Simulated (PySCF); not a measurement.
**TeBr⁻: changing the method**

What do other methods print for TeBr⁻?

The runs use PySCF 2.14.0; method and basis as typed in the scripts.

3 further runs of the same task are left out: 2 for a known fault of the program, 1 that didn't finish.

## 1. The starting structure

TeBr⁻: 2 atoms, charge -1, spin multiplicity 1.

Bond lengths: Te1–Br2 2.662 Å.

## 2. The base run

input.py

```python
from pyscf import gto, scf

mol = gto.M(
    atom='Te 0 0 0; Br 0 0 2.662',
    basis='3-21g',
    charge=-1,
    spin=0,
    verbose=4,
)
mf = scf.RHF(mol)
mf.kernel()
mf.dip_moment()
print('orbital energies (hartree):', mf.mo_energy[..., max(0, mol.nelec[1]-3):mol.nelec[0]+3].round(4))
```

Launch:

```bash
$ OMP_NUM_THREADS=1 python input.py
```

Log (excerpt; [...] marks lines left out):

```text
[lines on the frontier levels of each cycle are left out]
PySCF version 2.14.0

[INPUT] verbose = 4
[INPUT] num. atoms = 2
[INPUT] num. electrons = 88
[INPUT] charge = -1
[INPUT] spin (= nelec alpha-beta = 2S) = 0
[INPUT] symmetry False subgroup None
[INPUT] Mole.unit = angstrom
[INPUT] Symbol           X                Y                Z      unit          X                Y                Z       unit  Magmom
[INPUT]  1 Te     0.000000000000   0.000000000000   0.000000000000 AA    0.000000000000   0.000000000000   0.000000000000 Bohr   0.0
[INPUT]  2 Br     0.000000000000   0.000000000000   2.662000000000 AA    0.000000000000   0.000000000000   5.030450943592 Bohr   0.0

nuclear repulsion = 361.796590486251
number of shells = 23
number of NR pGTOs = 135
number of NR cGTOs = 53
basis = 3-21g
ecp = {}

******** <class 'pyscf.scf.hf.RHF'> ********
method = RHF
initial guess = minao
damping factor = 0
level_shift factor = 0
DIIS = <class 'pyscf.scf.diis.CDIIS'>
diis_start_cycle = 1
diis_space = 8
diis_damp = 0
SCF conv_tol = 1e-09
SCF conv_tol_grad = None
SCF max_cycles = 50
direct_scf = True
direct_scf_tol = 1e-13
Set gradient conv threshold to 3.16228e-05
Initial guess from minao.
init E= -9123.78695354826
cycle= 1 E= -9142.8102172961  delta_E=  -19  |g|= 0.253  |ddm|= 1.82
cycle= 2 E= -9142.82961304975  delta_E= -0.0194  |g|= 0.0316  |ddm|= 0.654
cycle= 3 E= -9142.82994007057  delta_E= -0.000327  |g|= 0.00539  |ddm|= 0.0688
cycle= 4 E= -9142.82995755178  delta_E= -1.75e-05  |g|= 0.001  |ddm|= 0.0183
cycle= 5 E= -9142.82995846734  delta_E= -9.16e-07  |g|= 0.0004  |ddm|= 0.00293
cycle= 6 E= -9142.82995857995  delta_E= -1.13e-07  |g|= 5.91e-05  |ddm|= 0.00135
cycle= 7 E= -9142.82995858299  delta_E= -3.04e-09  |g|= 5.32e-06  |ddm|= 0.000233
cycle= 8 E= -9142.829958583  delta_E= -1.09e-11  |g|= 3.07e-07  |ddm|= 2.01e-05
Extra cycle  E= -9142.82995858302  delta_E= -2e-11  |g|= 6.79e-08  |ddm|= 8.75e-07
converged SCF energy = -9142.82995858302

WARN: System has nonzero charge -1; the dipole moment is origin-dependent.
Location of origin: [0. 0. 0.]

Dipole moment(X, Y, Z, Debye): -0.00000,  0.00000, -5.48840
orbital energies (hartree): [-0.2172 -0.0931 -0.0931  0.2255  0.6417  0.6936]
```

Wall time 0.61 s (1 thread of Intel Xeon 6975P-C, shared host); peak memory 0.11 GiB.

It gives: E(SCF) = -9142.829959 Eh, 8 cycles.

No relativity is included for the heavy element. The bond length is a typed value, not an optimised one. The dipole of an ion depends on the origin.

## 3. MP2

Run 1 changes step after the SCF: none → mp2; frozen orbitals: none → 27.

Edit input.py of step 2 so:

```diff
@@ -1,2 +1,2 @@
-from pyscf import gto, scf
+from pyscf import gto, scf, mp
 
@@ -11,2 +11,3 @@
 mf.kernel()
+mp.MP2(mf, frozen=27).kernel()
 mf.dip_moment()
```

Launch:

```bash
$ OMP_NUM_THREADS=1 python input.py
```

Log:

```text
[... 36 set-up lines left out, the same as in an earlier log ...]
init E= -9123.78695354826
  HOMO = -0.268406956967319  LUMO = -0.145773263787573  gap/eV = 3.33703
cycle= 1 E= -9142.8102172961  delta_E=  -19  |g|= 0.253  |ddm|= 1.82
  HOMO = -0.0638817631667785  LUMO = 0.253725865718805  gap/eV = 8.64254
cycle= 2 E= -9142.82961304975  delta_E= -0.0194  |g|= 0.0316  |ddm|= 0.654
  HOMO = -0.0921432492551578  LUMO = 0.225205937195551  gap/eV = 8.63551
cycle= 3 E= -9142.82994007057  delta_E= -0.000327  |g|= 0.00539  |ddm|= 0.0688
  HOMO = -0.0931885876459663  LUMO = 0.225302519258969  gap/eV = 8.66658
cycle= 4 E= -9142.82995755178  delta_E= -1.75e-05  |g|= 0.001  |ddm|= 0.0183
  HOMO = -0.0929483894786471  LUMO = 0.225508432532275  gap/eV = 8.66565
cycle= 5 E= -9142.82995846734  delta_E= -9.16e-07  |g|= 0.0004  |ddm|= 0.00293
  HOMO = -0.0930532163254788  LUMO = 0.225488841698783  gap/eV = 8.66797
cycle= 6 E= -9142.82995857995  delta_E= -1.13e-07  |g|= 5.91e-05  |ddm|= 0.00135
  HOMO = -0.093061025809007  LUMO = 0.225488389746138  gap/eV = 8.66817
cycle= 7 E= -9142.82995858299  delta_E= -3.04e-09  |g|= 5.32e-06  |ddm|= 0.000233
  HOMO = -0.0930614885201229  LUMO = 0.225487911745441  gap/eV = 8.66817
cycle= 8 E= -9142.829958583  delta_E= -1.09e-11  |g|= 3.07e-07  |ddm|= 2.01e-05
  HOMO = -0.0930614456147268  LUMO = 0.225488010152848  gap/eV = 8.66817
Extra cycle  E= -9142.82995858302  delta_E= -2e-11  |g|= 6.79e-08  |ddm|= 8.75e-07
converged SCF energy = -9142.82995858302

******** <class 'pyscf.mp.mp2.RMP2'> ********
nocc = 17, nmo = 26
frozen orbitals 27
E(RMP2) = -9142.89086922181  E_corr = -0.0609106387933142
E(SCS-RMP2) = -9142.8921073492  E_corr = -0.0621487661842473
E_corr(same-spin) = -0.0126276927319959
E_corr(oppo-spin) = -0.0482829460613183

WARN: System has nonzero charge -1; the dipole moment is origin-dependent.
Location of origin: [0. 0. 0.]

Dipole moment(X, Y, Z, Debye): -0.00000,  0.00000, -5.48840
orbital energies (hartree): [-0.2172 -0.0931 -0.0931  0.2255  0.6417  0.6936]
```

It took 0.67 s on 1 thread of Intel Xeon 6975P-C, shared host.

This run: E(SCF) = -9142.829959 Eh (no change), 8 cycles, E(MP2) − E(SCF) = -0.06091 Eh.

(Continued in part 2 of 4.)
